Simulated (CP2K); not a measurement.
# AlGeH4Cl (SMILES [Cl][AlH][GeH3]): PM3

What is the energy change on altering one bond length of AlGeH4Cl at PM3? 

The calculation is run with CP2K 2026.2.

2 further runs of the same task are left out: 1 that didn't finish, 1 set aside as unsound or not needed.

## 1. Starting point

AlGeH4Cl has 7 atoms, charge 0, and is taken as a singlet. As SMILES, `[Cl][AlH][GeH3]`. The coordinates come from a PBE0-D4/def2-TZVP relaxation.

Bond lengths: Cl1–Al2 2.102 Å, Al2–Ge3 2.467 Å, Al2–H4 1.580 Å, Ge3–H5 1.540 Å, Ge3–H6 1.540 Å, Ge3–H7 1.540 Å. Angles: Cl1–Al2–Ge3 116.8°, Cl1–Al2–H4 116.5°, Ge3–Al2–H4 126.7°, Al2–Ge3–H5 111.0°, Al2–Ge3–H6 111.0°, Al2–Ge3–H7 112.3°, H5–Ge3–H6 107.2°, H5–Ge3–H7 107.6°, H6–Ge3–H7 107.6°.

## 2. A single-point energy at PM3

calc.inp

```
&global
  project calc
  run_type ENERGY
  print_level MEDIUM
&end

&force_eval
  method QUICKSTEP
  &dft
    &qs
      method PM3
      eps_default 1.0E-10
      &se
        &coulomb
          cutoff [angstrom] 50
          rc_range [angstrom] 0
        &end
        &exchange
          cutoff [angstrom] 50
          rc_range [angstrom] 0
        &end
      &end
    &end
    &poisson
      periodic NONE
      poisson_solver ANALYTIC
    &end
    &scf
      scf_guess ATOMIC
      eps_scf 1.0E-06
      max_scf 80
      &diagonalization
        algorithm STANDARD
      &end
      &mixing
        method DIRECT_P_MIXING
        alpha 0.4
      &end
    &end
    &print
      &moments
        periodic F
        reference COM
        max_moment 1
      &end
      &mo ON
        energies T
        occupation_numbers T
        ndigits 6
        &each
          qs_scf 0
        &end
        add_last NUMERIC
      &end
      &hirshfeld OFF
      &end
    &end
  &end
  &subsys
    &cell
      abc 14.5 14.6 12.4
      periodic NONE
    &end
    &coord
      SCALED T
      Cl   0.34403448   0.41956164   0.51327823
      Al   0.48706207   0.43411644   0.53516532
      Ge   0.55095862   0.58990411   0.51598790
      H    0.54257241   0.34389041   0.56222177
      H    0.53196552   0.62844521   0.40255242
      H    0.50646897   0.65610959   0.59744758
      H    0.65596552   0.59247260   0.53424597
    &end
  &end
&end
```

Started as:

```console
OMP_NUM_THREADS=1 cp2k.psmp -i calc.inp -o calc.out
```

What it wrote:

```text
CP2K| version string:                                       CP2K version 2026.2
[...]
 GLOBAL| Method name                                                        CP2K
[...]
 GLOBAL| Run type                                                         ENERGY
[...]
                             - Atoms:                                          7
[...]
                             - Spherical basis functions:                     16
[...]
 Number of electrons:                                                         18
[...]
     1 P_Mix/Diag. 0.40E+00    0.0     0.82528598       -16.3010375689 -1.63E+01
[...]
    22 DIIS/Diag.  0.50E-06    0.0     0.00000054       -18.9066797686 -2.25E-12
  *** SCF run converged in    22 steps ***
  Core-core repulsion energy [eV]:                            523.36368169762045
  Core Hamiltonian energy [eV]:                              -753.69690374588049
  Two-electron integral energy [eV]:                         -568.28739717534313
  Electronic energy [eV]:                                   -1037.84060233355194
  Total energy [eV]:                                         -514.47692063593161
  Atomic reference energy [eV]:                               515.99124579739953
  Heat of formation [kcal/mol]:                                34.92117058587714
[...]
 SE_DIPOLE| Moment [Debye]         -0.70718065       0.93878186      -0.25896255
 SE_DIPOLE| Derivative [a.u.]       0.00000000       0.00000000       0.00000000
 ENERGY| Total FORCE_EVAL ( QS ) energy [hartree]            -18.906679768584198
[...]
```

It took 0.22 s on 1 thread of Arm Neoverse V2, shared host.

## 3. The distorted shape

gas.inp

```
&GLOBAL
  PROJECT gas
  RUN_TYPE ENERGY
  PRINT_LEVEL MEDIUM
&END
&FORCE_EVAL
  METHOD QUICKSTEP
  &DFT
    CHARGE 0
    MULTIPLICITY 1
    &QS
      METHOD PM3
      EPS_DEFAULT 1.0E-10
      &SE
        &COULOMB
          CUTOFF [angstrom] 50
          RC_RANGE [angstrom] 0
        &END
        &EXCHANGE
          CUTOFF [angstrom] 50
          RC_RANGE [angstrom] 0
        &END
      &END
    &END
    &POISSON
      PERIODIC NONE
      POISSON_SOLVER ANALYTIC
    &END
    &SCF
      SCF_GUESS ATOMIC
      EPS_SCF 1.0E-06
      MAX_SCF 80
      &DIAGONALIZATION
        ALGORITHM STANDARD
      &END
      &MIXING
        METHOD DIRECT_P_MIXING
        ALPHA 0.4
      &END
    &END
    &PRINT
      &MOMENTS
        PERIODIC F
        REFERENCE COM
        MAX_MOMENT 1
      &END
      &MO ON
        ENERGIES T
        OCCUPATION_NUMBERS T
        NDIGITS 6
        &EACH
          QS_SCF 0
        &END
        ADD_LAST NUMERIC
      &END
      &HIRSHFELD OFF
      &END
    &END
  &END
  &SUBSYS
    &CELL
      ABC [angstrom] 14.7 14.9 12.4
      PERIODIC NONE
    &END
    &COORD
      SCALED T
      Cl   0.34142898   0.40973131   0.51615508
      Al   0.48251061   0.42399305   0.53804218
      Ge   0.55499279   0.59954386   0.51598790
      H    0.53726571   0.33558366   0.56509863
      H    0.53625810   0.63730896   0.40255242
      H    0.51110844   0.66441634   0.59744758
      H    0.65857102   0.60206064   0.53424597
    &END
  &END
&END
```

Started as:

```console
OMP_NUM_THREADS=1 cp2k.psmp gas.inp > gas.out
```

What it wrote:

```text
CP2K| version string:                                       CP2K version 2026.2
[...]
 GLOBAL| Method name                                                        CP2K
[...]
 GLOBAL| Run type                                                         ENERGY
[...]
                             - Atoms:                                          7
[...]
                             - Spherical basis functions:                     16
[...]
 Number of electrons:                                                         18
[...]
     1 P_Mix/Diag. 0.40E+00    0.0     0.81471006       -16.3051354496 -1.63E+01
[...]
    23 DIIS/Diag.  0.41E-06    0.0     0.00000070       -18.8763168249 -1.64E-12
  *** SCF run converged in    23 steps ***
  Core-core repulsion energy [eV]:                            505.28391374788737
  Core Hamiltonian energy [eV]:                              -752.75898124613434
  Two-electron integral energy [eV]:                         -532.35127084286955
  Electronic energy [eV]:                                   -1018.93461666756912
  Total energy [eV]:                                         -513.65070291968163
  Atomic reference energy [eV]:                               515.99124579739953
  Heat of formation [kcal/mol]:                                53.97420526058855
[...]
 SE_DIPOLE| Moment [Debye]         -0.42630736       1.44110185      -0.30061317
 SE_DIPOLE| Derivative [a.u.]       0.00000000       0.00000000       0.00000000
 ENERGY| Total FORCE_EVAL ( QS ) energy [hartree]            -18.876316824876326
[...]
```

It took 0.22 s on 1 thread of Arm Neoverse V2, shared host.

## 4. Results

At PM3:

```
                                                           quantity          value
                                          first shape: total energy   -18.90668 Eh
                                         first shape: dipole moment         1.20 D
                                           first shape: HOMO energy       -9.96 eV
                                     first shape: heat of formation  34.9 kcal/mol
                                      distorted shape: total energy   -18.87632 Eh
                                     distorted shape: dipole moment         1.53 D
                                       distorted shape: HOMO energy       -9.50 eV
                                 distorted shape: heat of formation  54.0 kcal/mol
energy change with the Al2–Ge3 bond stretched from 2.467 to 2.838 Å       0.826 eV
```

**Reading.** With the Al2–Ge3 bond stretched from 2.467 to 2.838 Å the energy rises by 0.83 eV (19.1 kcal/mol). The first shape isn't relaxed at this level, so the change isn't measured from a minimum.
